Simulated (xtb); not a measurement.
**C3H11GeN (SMILES CCN[CH2][GeH3]) at GFN1-xTB**

What is the vertical singlet–triplet gap of C3H11GeN at GFN1-xTB? 

Program for the calculation: xtb 6.7.1.

15 further runs of the same task are left out: 15 set aside as unsound or not needed.

**1. The structure to begin with**

C3H11GeN has 16 atoms, charge 0, and is taken as a singlet. SMILES: `CCN[CH2][GeH3]`. The shape comes from GFN2-xTB, which is rough for such elements, and wasn't checked as a minimum. This is one conformer, not always the lowest.

Bond lengths: C1–C2 1.530 Å, C2–N3 1.448 Å, N3–C4 1.449 Å, C4–Ge5 1.981 Å, C1–H6 1.088 Å, C1–H7 1.087 Å, C1–H8 1.089 Å, C2–H9 1.094 Å, C2–H10 1.097 Å, N3–H11 1.017 Å, C4–H12 1.102 Å, C4–H13 1.094 Å, Ge5–H14 1.490 Å, Ge5–H15 1.497 Å, Ge5–H16 1.499 Å. Some angles: C1–C2–N3 115.9°, C2–N3–C4 115.3°, N3–C4–Ge5 111.9°, C1–C2–H9 109.4°, C1–C2–H10 109.3°, N3–C2–H9 106.8°, N3–C2–H10 107.2°, C2–C1–H6 110.9°, C2–C1–H7 109.9°, C2–C1–H8 110.5°.

**2. Energy and forces at GFN1-xTB**

coord reads:

```
$coord
     -0.902646580689     -3.395667770601     -1.304270073955  c
      1.462099999884     -1.908339926953     -0.555560583379  c
      1.642209796822      0.630866169445     -1.556964251340  n
     -0.342323887476      2.344261949382     -0.767172114814  c
     -0.376546827593      2.825594090585      2.945553904977  ge
     -2.589737372971     -2.553190069721     -0.483543120769  h
     -0.755418018319     -5.329216644057     -0.627785915862  h
     -1.111612495550     -3.433878032841     -3.351901713555  h
      3.143842867234     -2.925825164236     -1.196990321860  h
      1.554337532027     -1.759127152153      1.510420296891  h
      1.711543848335      0.562136830292     -3.475886644592  h
     -2.237794779521      1.787869886508     -1.424570039049  h
      0.059242914007      4.181396995959     -1.625013289088  h
      2.229272114699      2.943588589807      4.008203596637  h
     -1.701169251911      5.241306584740      3.586171061225  h
     -1.785243167195      0.788223663843      4.319309208535  h
$end
```

The run is started by

```sh
$ xtb --gfn1 --grad -- coord | tee run.log
```

Standard output:

```text
* xtb version 6.7.1
[...]
[WARNING] Please study the warnings concerning your input carefully
-1- prog_main_parseArguments: The use of '--gfn1' is discouraged, please use '--gfn 1' next time
########################################################################
[...]
          :  # basis functions                  48          :
[...]
          :  # electrons                        32          :
[...]
          :  Hamiltonian                  GFN1-xTB          :
[...]
          :  net charge                          0          :
          :  unpaired electrons                  0          :
[...]
   *** convergence criteria satisfied after 11 iterations ***
[...]
         ::                     SUMMARY                     ::
         :::::::::::::::::::::::::::::::::::::::::::::::::::::
         :: total energy             -17.124992381207 Eh    ::
         :: gradient norm              0.017165941963 Eh/a0 ::
         :: HOMO-LUMO gap              4.687210058151 eV    ::
         ::.................................................::
         :: SCC energy               -17.313596276129 Eh    ::
         :: -> electrostatic           0.033292018446 Eh    ::
         :: repulsion energy           0.194461236316 Eh    ::
         :: dispersion energy         -0.005857341394 Eh    ::
         :: halogen bond corr.         0.000000000000 Eh    ::
         :: add. restraining           0.000000000000 Eh    ::
         :: total charge               0.000000000000 e     ::
         :::::::::::::::::::::::::::::::::::::::::::::::::::::
[...]
        16        2.0000           -0.4028091             -10.9610 (HOMO)
        17                         -0.2305573              -6.2738 (LUMO)
[...]
     #   Z sym  total        # sym  WBO       # sym  WBO       # sym  WBO
 ---------------------------------------------------------------------------
     1   6 c    3.997 --     2 c    1.007     8 h    0.987     7 h    0.985
                             6 h    0.974
     2   6 c    3.977 --     1 c    1.007     3 n    0.994     9 h    0.981
                            10 h    0.952
     3   7 n    3.081 --     2 c    0.994     4 c    0.994    11 h    0.951
     4   6 c    3.962 --     3 n    0.994     5 ge   0.982    13 h    0.941
                            12 h    0.936
     5  32 ge   3.990 --     4 c    0.982    15 h    0.921    16 h    0.921
                            14 h    0.921
     6   1 h    1.004 --     1 c    0.974
     7   1 h    1.004 --     1 c    0.985
     8   1 h    1.004 --     1 c    0.987
     9   1 h    1.011 --     2 c    0.981
[...]
          | TOTAL ENERGY              -17.124992381207 Eh   |
          | GRADIENT NORM               0.017165941963 Eh/α |
          | HOMO-LUMO GAP               4.687210058151 eV   |
           -------------------------------------------------
[...]
```

Standard error:

```text
normal termination of xtb
```

Run time: 0.029 s. Hardware: 1 thread of AMD EPYC 9R45 (Zen 5), shared host.

**3. The triplet**

struc.tmol reads:

```
$coord
     -0.902646580689     -3.395667770601     -1.304270073955  c
      1.462099999884     -1.908339926953     -0.555560583379  c
      1.642209796822      0.630866169445     -1.556964251340  n
     -0.342323887476      2.344261949382     -0.767172114814  c
     -0.376546827593      2.825594090585      2.945553904977  ge
     -2.589737372971     -2.553190069721     -0.483543120769  h
     -0.755418018319     -5.329216644057     -0.627785915862  h
     -1.111612495550     -3.433878032841     -3.351901713555  h
      3.143842867234     -2.925825164236     -1.196990321860  h
      1.554337532027     -1.759127152153      1.510420296891  h
      1.711543848335      0.562136830292     -3.475886644592  h
     -2.237794779521      1.787869886508     -1.424570039049  h
      0.059242914007      4.181396995959     -1.625013289088  h
      2.229272114699      2.943588589807      4.008203596637  h
     -1.701169251911      5.241306584740      3.586171061225  h
     -1.785243167195      0.788223663843      4.319309208535  h
$end
```

The run is started by

```sh
$ xtb --gfn 1 --grad --json --uhf 2 -- struc.tmol > out.txt 2> xtb.err
```

Standard output:

```text
* xtb version 6.7.1
[...]
          :  # basis functions                  48          :
[...]
          :  # electrons                        32          :
[...]
          :  Hamiltonian                  GFN1-xTB          :
[...]
          :  net charge                          0          :
          :  unpaired electrons                  2          :
[...]
   *** convergence criteria satisfied after 12 iterations ***
[...]
         ::                     SUMMARY                     ::
         :::::::::::::::::::::::::::::::::::::::::::::::::::::
         :: total energy             -16.903598716822 Eh    ::
         :: gradient norm              0.073434622053 Eh/a0 ::
         :: HOMO-LUMO gap              0.112409085654 eV    ::
         ::.................................................::
         :: SCC energy               -17.092202611744 Eh    ::
         :: -> electrostatic           0.017348486216 Eh    ::
         :: repulsion energy           0.194461236316 Eh    ::
         :: dispersion energy         -0.005857341394 Eh    ::
         :: halogen bond corr.         0.000000000000 Eh    ::
         :: add. restraining           0.000000000000 Eh    ::
         :: total charge               0.000000000046 e     ::
         :::::::::::::::::::::::::::::::::::::::::::::::::::::
[...]
        17        0.8979           -0.1817038              -4.9444 (HOMO)
        18        0.1021           -0.1775728              -4.8320 (LUMO)
[...]
     #   Z sym  total        # sym  WBO       # sym  WBO       # sym  WBO
 ---------------------------------------------------------------------------
     1   6 c    3.983 --     7 h    0.983     8 h    0.981     6 h    0.966
                             2 c    0.955
     2   6 c    3.926 --     3 n    1.006     9 h    0.969     1 c    0.955
                            10 h    0.922
     3   7 n    3.300 --     4 c    1.195     2 c    1.006    11 h    0.917
     4   6 c    3.871 --     3 n    1.195    13 h    0.978    12 h    0.905
                             5 ge   0.670
     5  32 ge   3.891 --    16 h    0.930    15 h    0.922    14 h    0.916
                             4 c    0.670    10 h    0.144
     6   1 h    1.089 --     1 c    0.966
     7   1 h    1.011 --     1 c    0.983
     8   1 h    1.039 --     1 c    0.981
     9   1 h    1.040 --     2 c    0.969
[...]
          | TOTAL ENERGY              -16.903598716822 Eh   |
          | GRADIENT NORM               0.073434622053 Eh/α |
          | HOMO-LUMO GAP               0.112409085654 eV   |
           -------------------------------------------------
[...]
```

Standard error:

```text
normal termination of xtb
```

It took 0.033 s on 1 thread of AMD EPYC 9R45 (Zen 5), shared host.

**4. Results**

Level: GFN1-xTB.

| quantity | value |
| --- | --- |
| singlet: total energy | -17.12499 Eh |
| singlet: dipole moment | 3.11 D |
| singlet: HOMO energy | -10.96 eV |
| singlet: LUMO energy | -6.27 eV |
| singlet: HOMO–LUMO gap | 4.69 eV |
| singlet: dispersion energy | -15.38 kJ/mol |
| singlet: largest force on an atom | 0.560 eV/Å |
| triplet: total energy | -16.90360 Eh |
| triplet: dipole moment | 6.42 D |
| triplet: HOMO energy (partly filled) | -4.94 eV |
| triplet: LUMO energy | -4.83 eV |
| triplet: dispersion energy | -15.38 kJ/mol |
| triplet: largest force on an atom | 2.571 eV/Å |
| vertical energy of the triplet above the singlet | 6.024 eV |

The method runs without spin polarisation, so open shells lack the exchange term that lowers high spin: such gaps come out too high and can have the wrong sign. The largest force (singlet) is 0.56 eV/Å: the shape isn't a stationary point for this species at this level. At this shape the triplet lies 6.02 eV (139 kcal/mol) above the singlet. Mulliken charges (singlet) run from -0.39 on N3 to +0.20 on H11.
